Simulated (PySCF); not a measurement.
# Rn(46+), Rn(47+): ionisation energy in even-tempered 18s14p8d4f3g

Aim: the ionisation energy of radon from differences of total energies, at each level of theory, and how far each lands from the tabulated value where there is one.

Method: unrestricted determinants in a Gaussian basis, no spin-orbit coupling in the energies. Code: PySCF 2.14.0.

### Step 1. Starting point

```
Element                                   : radon (Z = 86)
Basis                                     : an even-tempered Gaussian basis (18 s from 5.6 bohr⁻², ratio 2.5; 14 p from 7.3 bohr⁻², ratio 2.5; 8 d from 7.3 bohr⁻², ratio 2.5; 4 f from 32 bohr⁻², ratio 2.7; 3 g from 47 bohr⁻², ratio 2.7)
Hamiltonian                               : the spin-free X2C one-electron Hamiltonian (Gaussian nucleus)
State 1                                   : Rn(46+): [Kr] 4d4, high-spin 5D determinant
State 2                                   : Rn(47+): [Kr] 4d3, high-spin 4F determinant
Methods                                   : UHF, LDA, PBE, PBE0, r2SCAN, MP2
Core shells frozen in the correlated runs : outer shells: [Ar] 3d10 (for Rn(46+))
```

Outer shells as boxes (Hund's rule):

Rn46+ [Kr] 4d4
```
[Kr] core
4d [↑ ][↑ ][↑ ][↑ ][  ]
```

Rn47+ [Kr] 4d3
```
[Kr] core
4d [↑ ][↑ ][↑ ][  ][  ]
```

The runs were made by one driver on top of PySCF. The scripts below sum up each run's settings (the driver also hands on starting orbitals that pick excited configurations, and frozen orbitals as a list rather than a count), and the logs come from the driver's own runs. The driver starts from symmetry-adapted Hartree-Fock orbitals, holds the occupation by maximum overlap and uses a logarithmic radial grid for functionals, so a plain start would take other cycles.

The integrals over 155 functions and the set-up took 1 s of CPU time.

### Step 2. Rn(46+): the ladder of methods

#### UHF

input.py

```python
from pyscf import gto, scf, dft, mp, cc
mol = gto.M(atom="Rn 0 0 0", charge=46, spin=4, symmetry="D2h",
            basis=gto.etbs([(0, 18, 5.6, 2.5), (1, 14, 7.3, 2.5), (2, 8, 7.3, 2.5), (3, 4, 32, 2.7), (4, 3, 47, 2.7)]),
            nucmod="G")
mf = scf.UHF(mol).sfx2c1e()
mf.irrep_nelec = {'Ag': (7, 6), 'B1g': (2, 1), 'B2g': (2, 1), 'B3g': (2, 1), 'B1u': (3, 3), 'B2u': (3, 3), 'B3u': (3, 3)}
mf.kernel()
```

The log of the run:

```text
damping factor = 0
level_shift factor = 0
DIIS = <class 'pyscf.scf.diis.CDIIS'>
diis_start_cycle = 1
diis_space = 10
diis_damp = 0
SCF conv_tol = 1e-09
SCF conv_tol_grad = None
number electrons alpha = 22  beta = 18
cycle= 1 E= -22117.0641601672  delta_E= -0.00619  |g|= 0.0441  |ddm|= 0.0304
cycle= 2 E= -22117.064208478  delta_E= -4.83e-05  |g|= 0.00438  |ddm|= 0.00273
cycle= 3 E= -22117.0642090646  delta_E= -5.87e-07  |g|= 0.000145  |ddm|= 0.000353
cycle= 4 E= -22117.0642090651  delta_E= -4.77e-10  |g|= 1.05e-05  |ddm|= 1.13e-05
converged SCF energy = -22117.0642090651  <S^2> = 6.0002254  2S+1 = 5.0000902
```

It used 13 s of CPU time after the integrals (shared host).

Orbital energies by shell (radii are means over both spins):

```
shell  electrons  mean orbital energy (eV)  spread (eV)  rms radius (bohr)
 1s α          1                 -101210.3            0             0.0169
 1s β          1                 -101210.0            0             0.0169
 2s α          1                  -20435.3            0             0.0682
 2s β          1                  -20424.4            0             0.0682
 2p α          3                  -17765.6        0.650             0.0635
 2p β          3                  -17754.0        2.833             0.0635
 3s α          1                   -6718.0            0              0.172
 3s β          1                   -6713.0            0              0.172
 3p α          3                   -5944.2        2.869              0.175
 3p β          3                   -5938.4        4.478              0.175
 3d α          5                   -5172.7        7.629              0.160
 3d β          5                   -5160.9        5.240              0.160
 4s α          1                   -3051.1            0              0.349
 4s β          1                   -3022.1            0              0.349
 4p α          3                   -2760.1        4.146              0.366
 4p β          3                   -2726.1        6.296              0.366
 4d α          4                   -2451.9        5.451              0.365
```

⟨S²⟩ = 6.000, ⟨L²⟩ = 6.00.

Spin-orbit constants on these orbitals (cm⁻¹; bare nucleus, screened nucleus, mean field): 4d 149800, 132400, 129600. To first order in LS coupling the lowest level has J = 0 and lies 24.1 eV below the centre of the term.

Spin-orbit coupling is strong in this species (close to jj coupling), so the high-spin LS determinant is a model state, not a physical level.

#### LDA

Changes to input.py:

```diff
@@ -4,3 +4,3 @@
             nucmod="G")
-mf = scf.UHF(mol).sfx2c1e()
+mf = dft.UKS(mol, xc="LDA,VWN").sfx2c1e()
 mf.irrep_nelec = {'Ag': (7, 6), 'B1g': (2, 1), 'B2g': (2, 1), 'B3g': (2, 1), 'B1u': (3, 3), 'B2u': (3, 3), 'B3u': (3, 3)}
```

The log of the run:

```text
damping factor = 0
level_shift factor = 0
DIIS = <class 'pyscf.scf.diis.CDIIS'>
diis_start_cycle = 1
diis_space = 10
diis_damp = 0
SCF conv_tol = 1e-09
SCF conv_tol_grad = None
number electrons alpha = 22  beta = 18
XC functionals = LDA,VWN
    P. A. M. Dirac.,  Math. Proc. Cambridge Philos. Soc. 26, 376 (1930)
    F. Bloch.,  Z. Phys. 57, 545 (1929)
    S. H. Vosko, L. Wilk, and M. Nusair.,  Can. J. Phys. 58, 1200 (1980)
cycle= 1 E= -22106.542669965  delta_E= -0.0447  |g|= 0.112  |ddm|= 0.0743
cycle= 2 E= -22106.542699375  delta_E= -2.94e-05  |g|= 0.0121  |ddm|= 0.00279
cycle= 3 E= -22106.5426999617  delta_E= -5.87e-07  |g|= 0.00103  |ddm|= 0.000397
cycle= 4 E= -22106.5426999681  delta_E= -6.41e-09  |g|= 2.76e-05  |ddm|= 5.4e-05
cycle= 5 E= -22106.5426999681  delta_E= 1.09e-11  |g|= 1.28e-07  |ddm|= 1.9e-06
converged SCF energy = -22106.5426999681  <S^2> = 6.0000146  2S+1 = 5.0000058
```

CPU time 0.92 s on a shared host, the integrals not counted.

#### PBE

Changes to input.py:

```diff
@@ -4,3 +4,3 @@
             nucmod="G")
-mf = dft.UKS(mol, xc="LDA,VWN").sfx2c1e()
+mf = dft.UKS(mol, xc="PBE").sfx2c1e()
 mf.irrep_nelec = {'Ag': (7, 6), 'B1g': (2, 1), 'B2g': (2, 1), 'B3g': (2, 1), 'B1u': (3, 3), 'B2u': (3, 3), 'B3u': (3, 3)}
```

The log of the run:

```text
damping factor = 0
level_shift factor = 0
DIIS = <class 'pyscf.scf.diis.CDIIS'>
diis_start_cycle = 1
diis_space = 10
diis_damp = 0
SCF conv_tol = 1e-09
SCF conv_tol_grad = None
number electrons alpha = 22  beta = 18
XC functionals = PBE
    J. P. Perdew, K. Burke, and M. Ernzerhof.,  Phys. Rev. Lett. 77, 3865 (1996)
    J. P. Perdew, K. Burke, and M. Ernzerhof.,  Phys. Rev. Lett. 78, 1396 (1997)
    J. P. Perdew, K. Burke, and M. Ernzerhof.,  Phys. Rev. Lett. 77, 3865 (1996)
    J. P. Perdew, K. Burke, and M. Ernzerhof.,  Phys. Rev. Lett. 78, 1396 (1997)
cycle= 1 E= -22121.0768312926  delta_E= -0.0349  |g|= 0.0481  |ddm|= 0.053
cycle= 2 E= -22121.0768471106  delta_E= -1.58e-05  |g|= 0.00373  |ddm|= 0.00364
cycle= 3 E= -22121.0768472323  delta_E= -1.22e-07  |g|= 0.000517  |ddm|= 0.000308
cycle= 4 E= -22121.0768472338  delta_E= -1.55e-09  |g|= 1.39e-05  |ddm|= 2.4e-05
cycle= 5 E= -22121.0768472338  delta_E= -3.64e-12  |g|= 1.54e-07  |ddm|= 3.53e-07
converged SCF energy = -22121.0768472338  <S^2> = 6.000027  2S+1 = 5.0000108
```

It used 1.4 s of CPU time after the integrals (shared host).

#### PBE0

Changes to input.py:

```diff
@@ -4,3 +4,3 @@
             nucmod="G")
-mf = dft.UKS(mol, xc="PBE").sfx2c1e()
+mf = dft.UKS(mol, xc="PBE0").sfx2c1e()
 mf.irrep_nelec = {'Ag': (7, 6), 'B1g': (2, 1), 'B2g': (2, 1), 'B3g': (2, 1), 'B1u': (3, 3), 'B2u': (3, 3), 'B3u': (3, 3)}
```

The log of the run:

```text
damping factor = 0
level_shift factor = 0
DIIS = <class 'pyscf.scf.diis.CDIIS'>
diis_start_cycle = 1
diis_space = 10
diis_damp = 0
SCF conv_tol = 1e-09
SCF conv_tol_grad = None
number electrons alpha = 22  beta = 18
XC functionals = PBE0
    C. Adamo and V. Barone.,  J. Chem. Phys. 110, 6158 (1999)
    M. Ernzerhof and G. E. Scuseria.,  J. Chem. Phys. 110, 5029 (1999)
cycle= 1 E= -22120.6584459052  delta_E= -0.0212  |g|= 0.041  |ddm|= 0.0434
cycle= 2 E= -22120.6584554625  delta_E= -9.56e-06  |g|= 0.00242  |ddm|= 0.00252
cycle= 3 E= -22120.6584555084  delta_E= -4.59e-08  |g|= 0.000352  |ddm|= 0.000166
cycle= 4 E= -22120.6584555091  delta_E= -6.84e-10  |g|= 1.47e-05  |ddm|= 1.61e-05
converged SCF energy = -22120.6584555091  <S^2> = 6.0000568  2S+1 = 5.0000227
```

CPU time 3.3 s on a shared host, the integrals not counted.

#### r2SCAN

Changes to input.py:

```diff
@@ -4,3 +4,3 @@
             nucmod="G")
-mf = dft.UKS(mol, xc="PBE0").sfx2c1e()
+mf = dft.UKS(mol, xc="R2SCAN").sfx2c1e()
 mf.irrep_nelec = {'Ag': (7, 6), 'B1g': (2, 1), 'B2g': (2, 1), 'B3g': (2, 1), 'B1u': (3, 3), 'B2u': (3, 3), 'B3u': (3, 3)}
```

The log of the run:

```text
damping factor = 0
level_shift factor = 0
DIIS = <class 'pyscf.scf.diis.CDIIS'>
diis_start_cycle = 1
diis_space = 10
diis_damp = 0
SCF conv_tol = 1e-09
SCF conv_tol_grad = None
number electrons alpha = 22  beta = 18
XC functionals = R2SCAN
    J. W. Furness, A. D. Kaplan, J. Ning, J. P. Perdew, and J. Sun.,  J. Phys. Chem. Lett. 11, 8208-8215 (2020)
    J. W. Furness, A. D. Kaplan, J. Ning, J. P. Perdew, and J. Sun.,  J. Phys. Chem. Lett. 11, 9248-9248 (2020)
    J. W. Furness, A. D. Kaplan, J. Ning, J. P. Perdew, and J. Sun.,  J. Phys. Chem. Lett. 11, 8208-8215 (2020)
    J. W. Furness, A. D. Kaplan, J. Ning, J. P. Perdew, and J. Sun.,  J. Phys. Chem. Lett. 11, 9248-9248 (2020)
cycle= 1 E= -22120.8434240839  delta_E= -0.0192  |g|= 0.0482  |ddm|= 0.0542
cycle= 2 E= -22120.8434340519  delta_E= -9.97e-06  |g|= 0.0031  |ddm|= 0.00138
cycle= 3 E= -22120.8434341097  delta_E= -5.78e-08  |g|= 0.00039  |ddm|= 0.000132
cycle= 4 E= -22120.8434341105  delta_E= -7.93e-10  |g|= 1.64e-05  |ddm|= 1.65e-05
converged SCF energy = -22120.8434341105  <S^2> = 6.0000726  2S+1 = 5.000029
```

CPU time 2.4 s on a shared host, the integrals not counted.

#### MP2 (outer shells)

Changes to input.py:

```diff
@@ -4,4 +4,5 @@
             nucmod="G")
-mf = dft.UKS(mol, xc="R2SCAN").sfx2c1e()
+mf = scf.UHF(mol).sfx2c1e()
 mf.irrep_nelec = {'Ag': (7, 6), 'B1g': (2, 1), 'B2g': (2, 1), 'B3g': (2, 1), 'B1u': (3, 3), 'B2u': (3, 3), 'B3u': (3, 3)}
 mf.kernel()
+mp.UMP2(mf, frozen=14).kernel()
```

This step left no log, only its results.

CPU time 1.9 s on a shared host, the integrals not counted.

With 12 electrons correlated, the MP2 correlation energy is -0.29734 hartree (-0.09435 same spin, -0.20299 opposite spin); the SCS form gives -0.27504. Largest pairs of shells: 4p-4d -0.1238, 4p-4p -0.0986, 4s-4p -0.0283, 4d-4d -0.0234, 4s-4d -0.0185.

Radial density 4πr²ρ of Rn(46+) at UHF, without picture-change correction:

```
r (bohr)  density  spin density
0.000378     7.99         0.000
0.000635     15.3         0.000
 0.00107     28.2         0.000
 0.00180     49.5        -0.001
 0.00302     80.2        -0.001
 0.00508      113        -0.002
 0.00855      129        -0.001
  0.0144      114         0.012
  0.0242      115         0.140
  0.0407      162         1.112
  0.0684      134         4.703
   0.115      146         5.270
   0.194     83.7         0.753
   0.326     54.4        15.848
   0.548     7.81         2.661
   0.921   0.0223         0.011
```

### Step 3. Rn(47+): the ladder of methods

#### UHF

input.py

```python
from pyscf import gto, scf, dft, mp, cc
mol = gto.M(atom="Rn 0 0 0", charge=47, spin=3, symmetry="D2h",
            basis=gto.etbs([(0, 18, 5.6, 2.5), (1, 14, 7.3, 2.5), (2, 8, 7.3, 2.5), (3, 4, 32, 2.7), (4, 3, 47, 2.7)]),
            nucmod="G")
mf = scf.UHF(mol).sfx2c1e()
mf.irrep_nelec = {'Ag': (6, 6), 'B1g': (2, 1), 'B2g': (2, 1), 'B3g': (2, 1), 'B1u': (3, 3), 'B2u': (3, 3), 'B3u': (3, 3)}
mf.kernel()
```

The log of the run:

```text
damping factor = 0
level_shift factor = 0
DIIS = <class 'pyscf.scf.diis.CDIIS'>
diis_start_cycle = 1
diis_space = 10
diis_damp = 0
SCF conv_tol = 1e-09
SCF conv_tol_grad = None
number electrons alpha = 21  beta = 18
cycle= 1 E= -22027.0834767421  delta_E= -0.00816  |g|= 0.0491  |ddm|= 0.0264
cycle= 2 E= -22027.0835457673  delta_E= -6.9e-05  |g|= 0.00504  |ddm|= 0.00238
cycle= 3 E= -22027.083546504  delta_E= -7.37e-07  |g|= 0.000105  |ddm|= 0.00027
cycle= 4 E= -22027.0835465041  delta_E= -1.2e-10  |g|= 1.37e-05  |ddm|= 3.49e-06
converged SCF energy = -22027.0835465041  <S^2> = 3.7503829  2S+1 = 4.0001914
```

CPU time 13 s on a shared host, the integrals not counted.

Orbital energies by shell (radii are means over both spins):

```
shell  electrons  mean orbital energy (eV)  spread (eV)  rms radius (bohr)
 1s α          1                 -101304.8            0             0.0169
 1s β          1                 -101304.6            0             0.0169
 2s α          1                  -20526.9            0             0.0682
 2s β          1                  -20518.7            0             0.0682
 2p α          3                  -17857.4            0             0.0634
 2p β          3                  -17848.6            0             0.0634
 3s α          1                   -6801.2            0              0.172
 3s β          1                   -6797.4            0              0.172
 3p α          3                   -6027.1            0              0.175
 3p β          3                   -6022.6            0              0.175
 3d α          5                   -5255.8        7.689              0.159
 3d β          5                   -5246.9        2.270              0.159
 4s α          1                   -3114.7            0              0.347
 4s β          1                   -3092.8            0              0.347
 4p α          3                   -2821.0            0              0.365
 4p β          3                   -2795.4            0              0.365
 4d α          3                   -2518.6            0              0.363
```

⟨S²⟩ = 3.750, ⟨L²⟩ = 12.00.

Spin-orbit constants on these orbitals (cm⁻¹; bare nucleus, screened nucleus, mean field): 4d 151800, 134100, 131400. To first order in LS coupling the lowest level has J = 3/2 and lies 32.6 eV below the centre of the term.

Spin-orbit coupling is strong in this species (close to jj coupling), so the high-spin LS determinant is a model state, not a physical level.

#### LDA

Changes to input.py:

```diff
@@ -4,3 +4,3 @@
             nucmod="G")
-mf = scf.UHF(mol).sfx2c1e()
+mf = dft.UKS(mol, xc="LDA,VWN").sfx2c1e()
 mf.irrep_nelec = {'Ag': (6, 6), 'B1g': (2, 1), 'B2g': (2, 1), 'B3g': (2, 1), 'B1u': (3, 3), 'B2u': (3, 3), 'B3u': (3, 3)}
```

The log of the run:

```text
damping factor = 0
level_shift factor = 0
DIIS = <class 'pyscf.scf.diis.CDIIS'>
diis_start_cycle = 1
diis_space = 10
diis_damp = 0
SCF conv_tol = 1e-09
SCF conv_tol_grad = None
number electrons alpha = 21  beta = 18
XC functionals = LDA,VWN
    P. A. M. Dirac.,  Math. Proc. Cambridge Philos. Soc. 26, 376 (1930)
    F. Bloch.,  Z. Phys. 57, 545 (1929)
    S. H. Vosko, L. Wilk, and M. Nusair.,  Can. J. Phys. 58, 1200 (1980)
cycle= 1 E= -22016.5187981344  delta_E= -0.0409  |g|= 0.104  |ddm|= 0.0616
cycle= 2 E= -22016.5188152955  delta_E= -1.72e-05  |g|= 0.0118  |ddm|= 0.00228
cycle= 3 E= -22016.5188158244  delta_E= -5.29e-07  |g|= 0.000966  |ddm|= 0.000383
cycle= 4 E= -22016.5188158298  delta_E= -5.39e-09  |g|= 2.02e-05  |ddm|= 4.85e-05
cycle= 5 E= -22016.5188158298  delta_E= -1.09e-11  |g|= 7.11e-08  |ddm|= 1.53e-06
converged SCF energy = -22016.5188158298  <S^2> = 3.7500184  2S+1 = 4.0000092
```

CPU time 0.93 s on a shared host, the integrals not counted.

#### PBE

Changes to input.py:

```diff
@@ -4,3 +4,3 @@
             nucmod="G")
-mf = dft.UKS(mol, xc="LDA,VWN").sfx2c1e()
+mf = dft.UKS(mol, xc="PBE").sfx2c1e()
 mf.irrep_nelec = {'Ag': (6, 6), 'B1g': (2, 1), 'B2g': (2, 1), 'B3g': (2, 1), 'B1u': (3, 3), 'B2u': (3, 3), 'B3u': (3, 3)}
```

The log of the run:

```text
damping factor = 0
level_shift factor = 0
DIIS = <class 'pyscf.scf.diis.CDIIS'>
diis_start_cycle = 1
diis_space = 10
diis_damp = 0
SCF conv_tol = 1e-09
SCF conv_tol_grad = None
number electrons alpha = 21  beta = 18
XC functionals = PBE
    J. P. Perdew, K. Burke, and M. Ernzerhof.,  Phys. Rev. Lett. 77, 3865 (1996)
    J. P. Perdew, K. Burke, and M. Ernzerhof.,  Phys. Rev. Lett. 78, 1396 (1997)
    J. P. Perdew, K. Burke, and M. Ernzerhof.,  Phys. Rev. Lett. 77, 3865 (1996)
    J. P. Perdew, K. Burke, and M. Ernzerhof.,  Phys. Rev. Lett. 78, 1396 (1997)
cycle= 1 E= -22031.0597104912  delta_E= -0.0319  |g|= 0.0301  |ddm|= 0.041
cycle= 2 E= -22031.0597150353  delta_E= -4.54e-06  |g|= 0.00242  |ddm|= 0.0031
cycle= 3 E= -22031.0597150874  delta_E= -5.21e-08  |g|= 0.000458  |ddm|= 0.000243
cycle= 4 E= -22031.0597150886  delta_E= -1.2e-09  |g|= 6.36e-06  |ddm|= 2.11e-05
cycle= 5 E= -22031.0597150886  delta_E= -3.27e-11  |g|= 2.37e-07  |ddm|= 9.1e-07
converged SCF energy = -22031.0597150886  <S^2> = 3.7500409  2S+1 = 4.0000204
```

CPU time 1.4 s on a shared host, the integrals not counted.

#### PBE0

Changes to input.py:

```diff
@@ -4,3 +4,3 @@
             nucmod="G")
-mf = dft.UKS(mol, xc="PBE").sfx2c1e()
+mf = dft.UKS(mol, xc="PBE0").sfx2c1e()
 mf.irrep_nelec = {'Ag': (6, 6), 'B1g': (2, 1), 'B2g': (2, 1), 'B3g': (2, 1), 'B1u': (3, 3), 'B2u': (3, 3), 'B3u': (3, 3)}
```

The log of the run:

```text
damping factor = 0
level_shift factor = 0
DIIS = <class 'pyscf.scf.diis.CDIIS'>
diis_start_cycle = 1
diis_space = 10
diis_damp = 0
SCF conv_tol = 1e-09
SCF conv_tol_grad = None
number electrons alpha = 21  beta = 18
XC functionals = PBE0
    C. Adamo and V. Barone.,  J. Chem. Phys. 110, 6158 (1999)
    M. Ernzerhof and G. E. Scuseria.,  J. Chem. Phys. 110, 5029 (1999)
cycle= 1 E= -22030.6320942454  delta_E= -0.019  |g|= 0.026  |ddm|= 0.0321
cycle= 2 E= -22030.6320984778  delta_E= -4.23e-06  |g|= 0.00167  |ddm|= 0.00216
cycle= 3 E= -22030.6320985001  delta_E= -2.23e-08  |g|= 0.000309  |ddm|= 0.000122
cycle= 4 E= -22030.6320985006  delta_E= -5.13e-10  |g|= 4.77e-06  |ddm|= 1.38e-05
converged SCF energy = -22030.6320985006  <S^2> = 3.7500934  2S+1 = 4.0000467
```

It used 3.2 s of CPU time after the integrals (shared host).

#### r2SCAN

Changes to input.py:

```diff
@@ -4,3 +4,3 @@
             nucmod="G")
-mf = dft.UKS(mol, xc="PBE0").sfx2c1e()
+mf = dft.UKS(mol, xc="R2SCAN").sfx2c1e()
 mf.irrep_nelec = {'Ag': (6, 6), 'B1g': (2, 1), 'B2g': (2, 1), 'B3g': (2, 1), 'B1u': (3, 3), 'B2u': (3, 3), 'B3u': (3, 3)}
```

The log of the run:

```text
damping factor = 0
level_shift factor = 0
DIIS = <class 'pyscf.scf.diis.CDIIS'>
diis_start_cycle = 1
diis_space = 10
diis_damp = 0
SCF conv_tol = 1e-09
SCF conv_tol_grad = None
number electrons alpha = 21  beta = 18
XC functionals = R2SCAN
    J. W. Furness, A. D. Kaplan, J. Ning, J. P. Perdew, and J. Sun.,  J. Phys. Chem. Lett. 11, 8208-8215 (2020)
    J. W. Furness, A. D. Kaplan, J. Ning, J. P. Perdew, and J. Sun.,  J. Phys. Chem. Lett. 11, 9248-9248 (2020)
    J. W. Furness, A. D. Kaplan, J. Ning, J. P. Perdew, and J. Sun.,  J. Phys. Chem. Lett. 11, 8208-8215 (2020)
    J. W. Furness, A. D. Kaplan, J. Ning, J. P. Perdew, and J. Sun.,  J. Phys. Chem. Lett. 11, 9248-9248 (2020)
cycle= 1 E= -22030.823494312  delta_E= -0.0176  |g|= 0.0357  |ddm|= 0.0467
cycle= 2 E= -22030.8234979657  delta_E= -3.65e-06  |g|= 0.00247  |ddm|= 0.000983
cycle= 3 E= -22030.8234979987  delta_E= -3.3e-08  |g|= 0.000405  |ddm|= 0.00011
cycle= 4 E= -22030.8234979996  delta_E= -8.4e-10  |g|= 6.38e-06  |ddm|= 1.59e-05
converged SCF energy = -22030.8234979996  <S^2> = 3.7501235  2S+1 = 4.0000618
```

CPU time 2.4 s on a shared host, the integrals not counted.

#### MP2 (outer shells)

Changes to input.py:

```diff
@@ -4,4 +4,5 @@
             nucmod="G")
-mf = dft.UKS(mol, xc="R2SCAN").sfx2c1e()
+mf = scf.UHF(mol).sfx2c1e()
 mf.irrep_nelec = {'Ag': (6, 6), 'B1g': (2, 1), 'B2g': (2, 1), 'B3g': (2, 1), 'B1u': (3, 3), 'B2u': (3, 3), 'B3u': (3, 3)}
 mf.kernel()
+mp.UMP2(mf, frozen=14).kernel()
```

This step left no log, only its results.

It used 2.2 s of CPU time after the integrals (shared host).

With 11 electrons correlated, the MP2 correlation energy is -0.29467 hartree (-0.08341 same spin, -0.21126 opposite spin); the SCS form gives -0.28132. Largest pairs of shells: 4p-4p -0.1292, 4p-4d -0.1023, 4s-4p -0.0307, 4s-4d -0.0154, 4d-4d -0.0107.

Radial density 4πr²ρ of Rn(47+) at UHF, without picture-change correction:

```
r (bohr)  density  spin density
0.000378     7.99         0.000
0.000635     15.3         0.000
 0.00107     28.2         0.000
 0.00180     49.5        -0.001
 0.00302     80.2        -0.001
 0.00508      113        -0.001
 0.00855      129         0.000
  0.0144      114         0.009
  0.0242      115         0.107
  0.0407      162         0.848
  0.0684      133         3.581
   0.115      145         3.985
   0.194     83.5         0.601
   0.326     50.7        11.982
   0.548     6.90         1.915
   0.921   0.0185         0.008
```

### Step 4. Orbital energies side by side

Highest occupied Hartree-Fock shell of each state: Rn(46+) 4d α at -2451.9 eV; Rn(47+) 4d α at -2518.6 eV.

### Step 5. The energy differences

Ionisation energy: Rn(46+) [Kr] 4d4 (5D) → Rn(47+) [Kr] 4d3 (4F).

```
                method  value (eV)  less the reference (eV)  CPU time, both states (s)
                   UHF      2448.5                    -18.5                         26
                   LDA      2449.7                    -17.3                        1.9
                   PBE      2449.5                    -17.5                        2.7
                  PBE0      2449.7                    -17.3                        6.5
                r2SCAN      2449.6                    -17.4                        4.9
    MP2 (outer shells)      2448.6                    -18.4                         31
SCS-MP2 (outer shells)      2448.3                    -18.7                         31
```

Reference: 2467 ± 4 eV (theoretical estimate listed by NIST; NIST Atomic Spectra Database, ionization energies). Spin-orbit coupling is strong in these open shells (close to jj coupling). The scalar numbers leave it out, so it can dominate the gap to the real levels. For this ion Breit and QED terms and the two-electron picture change, all absent here, are large against electron correlation.

Times are CPU seconds on a shared host without the integrals; correlated rows include their Hartree-Fock run, whose time holds the symmetry-adapted start and any spin-orbit constants, while functionals begin from orbitals already made.

### Step 6. Summary of results

```
                  quantity                                                         value
ionisation energy, Rn(46+)  UHF 2448.5, MP2 (outer shells) 2448.6 eV; reference 2467 ± 4
```

The methods span 1.414 eV, from SCS-MP2 (outer shells) (2448.3) to PBE0 (2449.7). The reference is uncertain or not like for like (spin-orbit coupling or other relativistic terms), so no ranking of close methods is drawn. The basis is finite, and no extrapolation was made.
